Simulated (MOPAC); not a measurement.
# PM7 run of GeSiH3Cl3 (SMILES [SiH3][Ge]([Cl])([Cl])[Cl])

What is the vertical ionisation energy of GeSiH3Cl3 at PM7? 

The results are computed with MOPAC 23.2.5.

8 further runs of the same task are left out: 1 that didn't finish, 7 set aside as unsound or not needed.

## Step 1: The molecule

GeSiH3Cl3 has 8 atoms, charge 0, and is taken as a singlet. As SMILES, `[SiH3][Ge]([Cl])([Cl])[Cl]`. The shape was relaxed beforehand at PM7.

Bond lengths: Si1–Ge2 2.298 Å, Ge2–Cl3 2.137 Å, Ge2–Cl4 2.137 Å, Ge2–Cl5 2.137 Å, Si1–H6 1.456 Å, Si1–H7 1.456 Å, Si1–H8 1.456 Å. Some angles: Si1–Ge2–Cl3 114.8°, Si1–Ge2–Cl4 114.9°, Si1–Ge2–Cl5 114.8°, Cl3–Ge2–Cl4 103.6°, Cl3–Ge2–Cl5 103.7°, Cl4–Ge2–Cl5 103.6°, Ge2–Si1–H6 107.8°, Ge2–Si1–H7 107.8°, Ge2–Si1–H8 107.8°, H6–Si1–H7 111.1°.

## Step 2: Vibrational wavenumbers at PM7

The input, job.mop:

```
THERMO(200,600,200) FORCE PM7 AUX(PRECISION=6) THREADS=1
Cl3GeH3Si charge 0

Si    -1.119492 1    -0.146035 1     0.653329 1
Ge     0.854294 1     0.097777 1    -0.497665 1
Cl     2.546793 1    -0.828516 1     0.420623 1
Cl     0.847551 1    -0.713560 1    -2.474270 1
Cl     1.480657 1     2.120192 1    -0.785743 1
H     -0.941104 1     0.444918 1     1.971624 1
H     -1.403290 1    -1.570367 1     0.751280 1
H     -2.159014 1     0.545576 1    -0.094918 1
```

Command:

```sh
$ mopac job.mop
```

job.out:

```text
MOPAC v23.2.5
PM7 CALCULATION RESULTS
[...]
           Empirical Formula: H3 Si Ge Cl3  =     8 atoms
      MOLECULAR POINT GROUP   :   C3v
[...]
 DIPOLE           X         Y         Z       TOTAL
 POINT-CHG.    -6.024    -0.003     0.001     6.024
 HYBRID         1.323     0.000    -0.000     1.323
 SUM           -4.702    -0.003     0.001     4.702
          GRADIENT NORM =   0.03769
[...]
          ZERO POINT ENERGY      17.920 KCAL/MOL
[...]
 FREQUENCY            79.79         Si1 -- Ge2         +31.0% (395.0%)      0.0%
[...]
 FREQUENCY            83.91         Si1 -- H 6         +33.3% (438.5%)      0.0%
[...]
 FREQUENCY           790.17         Si1 -- H 6         +31.9% ( 50.1%)      1.0%
[...]
 FREQUENCY           833.76         Si1 -- H 8         +46.1% ( 54.9%)      0.7%
[...]
 FREQUENCY          2296.86         Si1 -- H 7         +56.7% ( 76.0%)     99.2%
[...]
 FREQUENCY          2301.24         Si1 -- H 8         +33.3% ( 57.0%)     98.1%
[...]
   TEMP. (K)   PARTITION FUNCTION   H.O.F.    ENTHALPY  HEAT CAPACITY ENTROPY
                                   KCAL/MOL   CAL/MOLE    CAL/K/MOL  CAL/K/MOL
 298.00  VIB.     0.8032D+03                  3960.3098    21.9871    26.5813
         ROT.     0.2343D+06                   888.2803     2.9808    27.5513
         INT.     0.1882D+09                  4848.5901    24.9679    54.1326
         TRA.     0.2943D+28                  1480.4672     4.9680    41.9282
         TOT.                      -92.423    6329.0573    29.9359    96.0607
 200.00  VIB.     0.7818D+02                  1999.3407    17.6801    18.6589
         ROT.     0.1288D+06                   596.1613     2.9808    26.3626
[...]
           FORCE CONSTANT IN CARTESIAN COORDINATES (Millidynes/A)
    ATOM   CHEMICAL       X               Y               Z
   NUMBER   SYMBOL  FORCE CONSTANT  FORCE CONSTANT  FORCE CONSTANT
      1      Si        3.647446        4.482502        4.482503
      2      Ge        3.476916        2.614177        2.614176
      3      Cl        0.545555        2.046365        0.125762
      4      Cl        0.539871        0.604489        1.573322
      5      Cl        0.543420        0.611246        1.563016
      6       H        0.484892        0.872082        2.142609
      7       H        0.488166        0.880940        2.130476
      8       H        0.490139        2.764752        0.244692
[...]
 * JOB ENDED NORMALLY *
[...]
```

Wall time 0.16 s (1 thread of Intel Xeon 6975P-C (Granite Rapids), shared host).

## Step 3: The doublet cation: the energy at PM7

The input, cl3geh3si.mop:

```
PM7 DOUBLET 1SCF DISP CHARGE=1 AUX(PRECISION=9) THREADS=1
energy of Cl3GeH3Si

Si    -1.119492 1    -0.146035 1     0.653329 1
Ge     0.854294 1     0.097777 1    -0.497665 1
Cl     2.546793 1    -0.828516 1     0.420623 1
Cl     0.847551 1    -0.713560 1    -2.474270 1
Cl     1.480657 1     2.120192 1    -0.785743 1
H     -0.941104 1     0.444918 1     1.971624 1
H     -1.403290 1    -1.570367 1     0.751280 1
H     -2.159014 1     0.545576 1    -0.094918 1
```

Command:

```sh
$ mopac cl3geh3si.mop
```

cl3geh3si.out:

```text
MOPAC v23.2.5
PM7 CALCULATION RESULTS
[...]
           Empirical Formula: H3 Si Ge Cl3  =     8 atoms
      MOLECULAR POINT GROUP   :   C3v
[...]
     SCF FIELD WAS ACHIEVED
[...]
                              SUM =        146.63227 KCAL/MOL = FINAL HEAT OF FORMATION
          TOTAL ENERGY            =      -1023.25476 EV
          ELECTRONIC ENERGY       =      -2776.78539 EV
          CORE-CORE REPULSION     =       1753.53063 EV
          COSMO AREA              =        167.85 SQUARE ANGSTROMS
          COSMO VOLUME            =        171.38 CUBIC ANGSTROMS
          IONIZATION POTENTIAL    =         15.367873 EV
          ALPHA SOMO LUMO (EV)    =        -15.368 -6.749
          BETA  SOMO LUMO (EV)    =        -15.685-10.196
          NO. OF ALPHA ELECTRONS  =         16
          NO. OF BETA  ELECTRONS  =         15
          MOLECULAR WEIGHT        =        210.0582         POINT GROUP:  C3v
[...]
                             CARTESIAN COORDINATES
   1   Si       -1.119492000    -0.146035000     0.653329000
   2   Ge        0.854294000     0.097777000    -0.497665000
   3   Cl        2.546793000    -0.828516000     0.420623000
   4   Cl        0.847551000    -0.713560000    -2.474270000
   5   Cl        1.480657000     2.120192000    -0.785743000
   6    H       -0.941104000     0.444918000     1.971624000
   7    H       -1.403290000    -1.570367000     0.751280000
   8    H       -2.159014000     0.545576000    -0.094918000
           Empirical Formula: H3 Si Ge Cl3  =     8 atoms
      MOLECULAR POINT GROUP   :   C3v
[...]
              NET ATOMIC CHARGES AND DIPOLE CONTRIBUTIONS
  ATOM NO.   TYPE          CHARGE      No. of ELECS.   s-Pop       p-Pop       d-Pop
    1         Si           0.188050        3.8120     0.96200     2.74652     0.10344
    2         Ge           0.567652        3.4323     1.30225     2.13009
    3         Cl          -0.017330        7.0173     1.99547     5.01711     0.00476
    4         Cl          -0.017836        7.0178     1.99547     5.01761     0.00476
    5         Cl          -0.016903        7.0169     1.99546     5.01668     0.00476
    6          H           0.098780        0.9012     0.90122
    7          H           0.098796        0.9012     0.90120
    8          H           0.098792        0.9012     0.90121
 DIPOLE           X         Y         Z       TOTAL
 POINT-CHG.    -5.771    -0.706     3.369     6.719
 HYBRID         1.161     0.144    -0.677     1.352
 SUM           -4.610    -0.563     2.692     5.368
[...]
                    (S**2)  =    0.774136
[...]
 * JOB ENDED NORMALLY *
[...]
```

Run time: 0.06 s. Hardware: 1 thread of Intel Xeon 6975P-C (Granite Rapids), shared host.

## Step 4: Outcome

At PM7:

```
                                          quantity           value
                     run 2, PM7: heat of formation  -92.4 kcal/mol
                      doublet cation: total energy    -37.60392 Eh
        doublet cation: HOMO energy (over α and β)       -15.37 eV
                 doublet cation: dispersion energy    -2.82 kJ/mol
                 doublet cation: heat of formation  146.6 kcal/mol
                              doublet cation: ⟨S²⟩           0.774
vertical ionisation energy (to the doublet cation)       10.366 eV
```

In words: Removing an electron at fixed nuclei costs 10.37 eV (239 kcal/mol).
